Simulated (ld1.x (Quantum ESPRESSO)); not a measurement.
# A PAW potential for Lu, from input to tests

Aim: build the potential from the settings below, then test how well it stands in for the atom: other configurations, scattering, ghost states and the plane-wave cutoff that it needs.

Method: ld1.x (Quantum ESPRESSO) 7.5, PBE, scalar-relativistic.

## (1) Settings

The settings as typed:

```
element                 : lutetium (Lu, Z = 71)
type                    : PAW
frozen core             : [Kr] 4d10
valence charge          : 25
reference configuration : 4f14 5s2 5p6 5d1 6s2 6p0
partial waves           : 5s (bound): rcut 1.80, rcutus 2.20 bohr; 6s (bound): rcut 1.80, rcutus 2.20 bohr; 5p (bound): rcut 2.70, rcutus 2.95 bohr; 6p (bound, empty): rcut 2.70, rcutus 2.95 bohr; 5d (bound): rcut 2.90, rcutus 3.85 bohr; 5d channel at 1.6 Ry: rcut 2.90, rcutus 3.85 bohr; 4f (bound): rcut 0.95, rcutus 1.00 bohr; 4f channel at 0.05 Ry: rcut 0.95, rcutus 1.00 bohr
local potential         : all-electron potential smoothed inside 1.60 bohr (lloc = -1)
core correction         : Bessel-smoothed model core inside 0.55 bohr
augmentation charge     : BESSEL, radius 0.65 bohr
```

An earlier all-electron run gives the scale for the radii.

All-electron outer shells of the reference configuration (PBE, scalar-relativistic, ld1.x):

| shell | level (eV) | outermost node (bohr) | outermost maximum (bohr) |
| --- | --- | --- | --- |
| 4p | -358.18 | 0.25 | 0.47 |
| 4d | -191.92 | 0.23 | 0.48 |
| 5s | -61.06 | 0.57 | 1.04 |
| 5p | -31.66 | 0.61 | 1.19 |
| 4f | -9.62 | – | 0.47 |
| 6s | -4.66 | 1.41 | 3.08 |
| 5d | -1.75 | 0.68 | 1.84 |
| 6p | -1.34 | 1.73 | 4.26 |

## (2) The generation run

Input file Lu.in:

```
 &input
   title='Lu', zed=71., rel=1, dft='PBE', iswitch=3,
   config='[Xe] 4f14 5d1 6s2 6p0',
   nld=4, rlderiv=4.20, eminld=-6.0, emaxld=5.0, deld=0.02
 /
 &inputp
   pseudotype=3, lpaw=.true., tm=.true., lloc=-1, rcloc=1.60,
   nlcc=.true., new_core_ps=.true., rcore=0.55,
   which_augfun='BESSEL', rmatch_augfun=0.65,
   file_pseudopw='Lu.UPF', file_wfcaegen='ae.wfc', file_wfcncgen='nc.wfc', file_beta='beta', file_chi='chi', file_wfcusgen='us.wfc'
 /
8
5S  1  0   2.00   0.00  1.80  2.20  0.0
6S  2  0   2.00   0.00  1.80  2.20  0.0
5P  2  1   6.00   0.00  2.70  2.95  0.0
6P  3  1   0.00   0.00  2.70  2.95  0.0
5D  3  2   1.00   0.00  2.90  3.85  0.0
5D  3  2   0.00   1.60  2.90  3.85  0.0
4F  4  3  14.00   0.00  0.95  1.00  0.0
4F  4  3   0.00   0.05  0.95  1.00  0.0
 &test
   configts(1)='4f14 5s2 5p6 5d1 6s2 6p0'
 /
```

Command:

```
$ ld1.x < Lu.in > Lu.out
```

Output in Lu.out (without the banner and most projector matrices):

```text
     Program LD1 v.7.5
     --------------------------- All-electron run ----------------------------

     Lu
     scalar relativistic calculation

     atomic number is 71.00
     dft =PBE   lsd =0 sic =0 latt =0  beta=0.20 tr2=1.0E-14
     Exchange-correlation= PBE
                           (   1   4   3   4   0   0   0)
     mesh =1271 r(mesh) = 100.71756 a.u. xmin = -7.00 dx = 0.01250
     1 Ry =  13.60569312 eV, c = 137.03599908

     n l     nl                  e(Ry)          e(Ha)          e(eV)
     1 0     1S 1( 2.00)     -4648.5360     -2324.2680    -63246.5547
     2 0     2S 1( 2.00)      -791.2845      -395.6422    -10765.9736
     2 1     2P 1( 6.00)      -696.0548      -348.0274     -9470.3078
     3 0     3S 1( 2.00)      -179.3236       -89.6618     -2439.8215
     3 1     3P 1( 6.00)      -150.7516       -75.3758     -2051.0794
     4 0     4S 1( 2.00)       -35.6988       -17.8494      -485.7065
     4 1     4P 1( 6.00)       -26.3256       -13.1628      -358.1779
     3 2     3D 1(10.00)      -116.4756       -58.2378     -1584.7315
     5 0     5S 1( 2.00)        -4.4877        -2.2439       -61.0585
     5 1     5P 1( 6.00)        -2.3270        -1.1635       -31.6611
     4 2     4D 1(10.00)       -14.1055        -7.0527      -191.9148
     4 3     4F 1(14.00)        -0.7073        -0.3537        -9.6238
     5 2     5D 1( 1.00)        -0.1286        -0.0643        -1.7493
     6 0     6S 1( 2.00)        -0.3424        -0.1712        -4.6591
     6 1     6P 1( 0.00)        -0.0988        -0.0494        -1.3448

     final scf error:  8.3E-15 reached in  37 iterations

     Etot =  -29126.697660 Ry,  -14563.348830 Ha, -396288.910042 eV

     Ekin =   31830.985536 Ry,   15915.492768 Ha,  433082.621009 eV
     Encl =  -71781.075823 Ry,  -35890.537911 Ha, -976631.289685 eV
     Eh   =   11423.681959 Ry,    5711.840979 Ha,  155427.111063 eV
     Exc  =    -600.289331 Ry,    -300.144666 Ha,   -8167.352428 eV

     normalization and overlap integrals

     s(1S/1S) =  1.000000  <r> =   0.0193  <r2> =    0.0005  r(max) =   0.0121
     s(2S/2S) =  1.000000  <r> =   0.0818  <r2> =    0.0079  r(max) =   0.0689
     s(2P/2P) =  1.000000  <r> =   0.0729  <r2> =    0.0065  r(max) =   0.0564
     s(3S/3S) =  1.000000  <r> =   0.2126  <r2> =    0.0517  r(max) =   0.1969
     s(3P/3P) =  1.000000  <r> =   0.2123  <r2> =    0.0523  r(max) =   0.1920
     s(4S/4S) =  1.000000  <r> =   0.4779  <r2> =    0.2579  r(max) =   0.4437
     s(4P/4P) =  1.000000  <r> =   0.5078  <r2> =    0.2935  r(max) =   0.4664
     s(3D/3D) =  1.000000  <r> =   0.1925  <r2> =    0.0434  r(max) =   0.1572
     s(5S/5S) =  1.000000  <r> =   1.1711  <r2> =    1.5453  r(max) =   1.0380
     s(5P/5P) =  1.000000  <r> =   1.3946  <r2> =    2.2180  r(max) =   1.1910
     s(4D/4D) =  1.000000  <r> =   0.5475  <r2> =    0.3481  r(max) =   0.4782
     s(4F/4F) =  1.000000  <r> =   0.7246  <r2> =    0.7011  r(max) =   0.4664
     s(5D/5D) =  1.000000  <r> =   2.9304  <r2> =   11.0633  r(max) =   1.8447
     s(6S/6S) =  1.000000  <r> =   3.6444  <r2> =   15.1664  r(max) =   3.0797
     s(6P/6P) =  1.000000  <r> =   5.3952  <r2> =   33.9240  r(max) =   4.2623

     ------------------------ End of All-electron run ------------------------

     --------------------- Generating PAW atomic setup --------------------

      Generating local potential from pseudized AE potential:
      Matching radius rcloc =   1.6000

      Local pseudo, rcloc= 1.588 Estimated cut-off energy=     9.93 Ry

      Computing core charge for nlcc:

       r > 0.56 : true rho core
      Core charge pseudized with two Bessel functions
      Integrated core pseudo-charge :  25.23
      Wfc-us  5S rcutus= 2.197  Estimated cut-off energy=    11.84 Ry
      Wfc-us  6S rcutus= 2.197  Estimated cut-off energy=    24.15 Ry
      Wfc-us  5P rcutus= 2.966  Estimated cut-off energy=    10.15 Ry
      Wfc-us  6P rcutus= 2.966  Estimated cut-off energy=     7.80 Ry
      Wfc-us  5D rcutus= 3.809  Estimated cut-off energy=     7.98 Ry
      Wfc-us  5D rcutus= 3.809  Estimated cut-off energy=     8.38 Ry
      Wfc-us  4F rcutus= 1.012  Estimated cut-off energy=   154.52 Ry
      Wfc-us  4F rcutus= 1.012  Estimated cut-off energy=   161.93 Ry

     Required augmentation: BESSEL   radius:    0.650000
     Suggested rho cutoff for augmentation: 361.84 Ry

     Estimated PAW energy =-1079.837293 Ryd

     The PAW screened D coefficients
     4.50017     5.13518     0.00000     0.00000     0.00000     0.00000
     0.00000     0.00000
     5.13518     3.69543     0.00000     0.00000     0.00000     0.00000
     0.00000     0.00000
     0.00000     0.00000    -1.50918    -0.23405     0.00000     0.00000
     0.00000     0.00000
     0.00000     0.00000    -0.23405     0.05150     0.00000     0.00000
     0.00000     0.00000
     0.00000     0.00000     0.00000     0.00000    -0.12644     0.05270
     0.00000     0.00000
     0.00000     0.00000     0.00000     0.00000     0.05270     0.23594
     0.00000     0.00000
     0.00000     0.00000     0.00000     0.00000     0.00000     0.00000
    -7.38008    -3.96002
     0.00000     0.00000     0.00000     0.00000     0.00000     0.00000
    -3.96002    -2.12295

     The PAW descreened D coefficients (US)
     5.20619   -10.21192     0.00000     0.00000     0.00000     0.00000
     0.00000     0.00000
   -10.21192    -9.30824     0.00000     0.00000     0.00000     0.00000
     0.00000     0.00000
     0.00000     0.00000    36.89817     8.02730     0.00000     0.00000
     0.00000     0.00000
     0.00000     0.00000     8.02730     0.70020     0.00000     0.00000
     0.00000     0.00000
     0.00000     0.00000     0.00000     0.00000    21.53412    13.93642
     0.00000     0.00000
     0.00000     0.00000     0.00000     0.00000    13.93642     4.14233
     0.00000     0.00000
     0.00000     0.00000     0.00000     0.00000     0.00000     0.00000
    12.95159     7.67921
     0.00000     0.00000     0.00000     0.00000     0.00000     0.00000
     7.67921     4.57960

     ------------------- End of pseudopotential generation -------------------

     [... the all-electron block is printed once more ...]


     Computing logarithmic derivative in   4.18326
     Computing logarithmic derivative in   4.18326
     Computing the partial wave expansion
     R is outside the sphere for l=    0 j= 0.00
     R is outside the sphere for l=    0 j= 0.00
     R is outside the sphere for l=    1 j= 0.00
     R is outside the sphere for l=    1 j= 0.00
     R is outside the sphere for l=    2 j= 0.00
     R is outside the sphere for l=    2 j= 0.00
     R is outside the sphere for l=    3 j= 0.00
     R is outside the sphere for l=    3 j= 0.00

     ---------------------- Testing the pseudopotential ----------------------

     Lu
     scalar relativistic calculation

     atomic number is 71.00   valence charge is 25.00
     dft = SLA  PW   PBX  PBC   lsd =0 sic =0 latt =0  beta=0.20 tr2=1.0E-14
     mesh =1271 r(mesh) = 100.71756 xmin = -7.00 dx = 0.01250

     n l     nl             e AE (Ry)        e PS (Ry)    De AE-PS (Ry)
     4 3     4F   1(14.00)       -0.70733       -0.70733        0.00000
     1 0     5S   1( 2.00)       -4.48772       -4.48768       -0.00004
     2 1     5P   1( 6.00)       -2.32704       -2.32708        0.00003
     3 2     5D   1( 1.00)       -0.12857       -0.12859        0.00002
     2 0     6S   1( 2.00)       -0.34244       -0.34241       -0.00002
     3 1     6P   1( 0.00)       -0.09884       -0.09885        0.00001

     eps = 2.3E-15  iter = 16

     Etot =  -29126.697660 Ry,  -14563.348830 Ha, -396288.910042 eV
     Etotps = -1079.837308 Ry,    -539.918654 Ha,  -14691.935035 eV

     Ekin =     984.114830 Ry,     492.057415 Ha,   13389.564375 eV
     Encl =   -1992.728632 Ry,    -996.364316 Ha,  -27112.454249 eV
     Ehrt =     529.065721 Ry,     264.532861 Ha,    7198.305846 eV
     Ecxc =    -600.289227 Ry,    -300.144614 Ha,   -8167.351008 eV
     (Ecc =    -105.552643 Ry,     -52.776321 Ha,   -1436.116864 eV)

     ---------------------- End of pseudopotential test ----------------------
```

It took 5.2 s on 1 thread of Neoverse-V1, shared host. (Generation and the later configuration tests together.)

All-electron and pseudo partial waves u(r) = r·R(r), from the program's wave files:

```csv
r (bohr),6p AE,6p PS,5d AE,5d PS
0.192,-0.0534,-0.0004,0.0678,0.0008
0.385,0.1046,-0.0014,-0.2287,0.0062
0.578,0.0159,-0.0018,-0.1261,0.0202
0.770,-0.1139,-0.0003,0.1036,0.0453
0.962,-0.1788,0.0048,0.3027,0.0825
1.155,-0.1789,0.0153,0.4419,0.1312
1.348,-0.1365,0.0325,0.5274,0.1887
1.540,-0.0724,0.0570,0.5730,0.2507
1.732,0.0001,0.0888,0.5918,0.3128
1.925,0.0733,0.1275,0.5930,0.3706
2.118,0.1424,0.1711,0.5832,0.4194
2.310,0.2047,0.2175,0.5669,0.4560
2.502,0.2599,0.2641,0.5469,0.4790
2.695,0.3081,0.3089,0.5248,0.4884
2.888,0.3492,0.3492,0.5019,0.4856
3.080,0.3832,0.3832,0.4788,0.4733
3.272,0.4108,0.4108,0.4555,0.4545
3.465,0.4324,0.4324,0.4323,0.4323
3.658,0.4485,0.4485,0.4093,0.4093
3.850,0.4596,0.4596,0.3868,0.3868
4.043,0.4661,0.4661,0.3647,0.3647
4.235,0.4688,0.4688,0.3434,0.3434
4.428,0.4680,0.4680,0.3227,0.3227
4.620,0.4644,0.4644,0.3030,0.3030
4.812,0.4585,0.4585,0.2841,0.2841
5.005,0.4506,0.4506,0.2661,0.2661
```

[end of part 1 of 2]
